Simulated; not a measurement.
This script for vertical energies of changing the electron count of C2H7BOSi, SMILES CB1C[SiH2]O1 with the DFT code, driven from Python holds a mistake.

`ip.py`
```python
'''Vertical ionisation energy and electron affinity of C2H7BOSi.'''

import dft as az
from ase import Atoms


def energy(molecule, charge=0, unpaired=0):
    calc = molecule.basis(gaussian='def2-SVPD').functional('hf')
    if charge:
        calc = calc.charge(charge)
    if unpaired:
        calc = calc.spin('collinear', total=unpaired)
    return calc.run().report['free_energy_ev']


def main() -> None:
    atoms = Atoms(['C', 'B', 'C', 'Si', 'O', 'H', 'H', 'H', 'H', 'H', 'H', 'H'], positions=[
        [-1.5915, -0.1562, 1.2091],
        [-0.4544, -0.4749, 0.2128],
        [1.0381, 0.0824, 0.1825],
        [1.1856, 0.1076, -1.5875],
        [-0.4035, -0.6133, -1.3033],
        [-1.3058, -0.2293, 2.2452],
        [-2.4752, -0.7774, 0.9993],
        [-1.9053, 0.9607, 1.0307],
        [1.7865, -0.6352, 0.6714],
        [1.1556, 1.0993, 0.6554],
        [0.9688, 1.4432, -2.1404],
        [2.0781, -0.8621, -2.1412],
    ])
    mol = az.Crystal.molecule_from_ase(atoms)

    # total-energy differences at one geometry
    parent = energy(mol, 0, 0)
    cation = energy(mol, 1, 1)
    print(f'E(N)   = {parent:.5f} eV')
    print(f'E(N-1) = {cation:.5f} eV  (1 unpaired)')
    print(f'vertical ionisation energy {cation - parent:.3f} eV')
    anion = energy(mol, -1, 1)
    print(f'E(N+1) = {anion:.5f} eV  (1 unpaired)')
    print(f'vertical electron affinity {parent - anion:.3f} eV' + ('' if anion < parent else ' (unbound in this basis)'))
    print(f'fundamental gap IP - EA = {cation + anion - 2 * parent:.3f} eV')


if __name__ == '__main__':
    main()
```

```console
$ python ip.py
Traceback (most recent call last):
  File "ip.py", line 46, in <module>
    main()
    ~~~~^^
  File "ip.py", line 34, in main
    parent = energy(mol, 0, 0)
  File "ip.py", line 8, in energy
    calc = molecule.basis(gaussian='def2-SVPD').functional('hf')
           ^^^^^^^^^^^^^^
AttributeError: 'Crystal' object has no attribute 'basis'
$ echo $?
1
```

Why does it end like this?

The fault: settings are called on the crystal, without .calculation(). The change:

```diff
--- before
+++ after
@@ -7,3 +7,3 @@
 def energy(molecule, charge=0, unpaired=0):
-    calc = molecule.basis(gaussian='def2-SVPD').functional('hf')
+    calc = molecule.calculation().basis(gaussian='def2-SVPD').functional('hf')
     if charge:
```

With that change:

```console
$ python ip.py
E(N)   = -12737.46935 eV
E(N-1) = -12729.29029 eV  (1 unpaired)
vertical ionisation energy 8.179 eV
E(N+1) = -12735.77554 eV  (1 unpaired)
vertical electron affinity -1.694 eV (unbound in this basis)
fundamental gap IP - EA = 9.873 eV
```

What to keep in mind:
- Total energies depend on the basis set; only differences at equal settings carry meaning.
- The geometry is a force-field or estimated start, not a minimum of this method, and the basis set is short of its limit. All parts are taken at fixed geometry, without zero-point energy. At an unrelaxed start these energies can be a whole eV from those at the minimum, and a small affinity can change sign.
- Hartree-Fock leaves correlation out, so bond, atomisation and ionisation energies come out well too low.
- A negative electron affinity means that the anion is unbound here; its size hangs on the basis and tends to about zero as the basis grows, and so does its part in any gap built on it.
- Run time: 34 s on 1 thread of Intel(R) Xeon(R) 6975P-C (Granite Rapids), on a shared host, peak memory 0.69 GiB.

(Lines on the test bed's own set-up are left out of the output.)
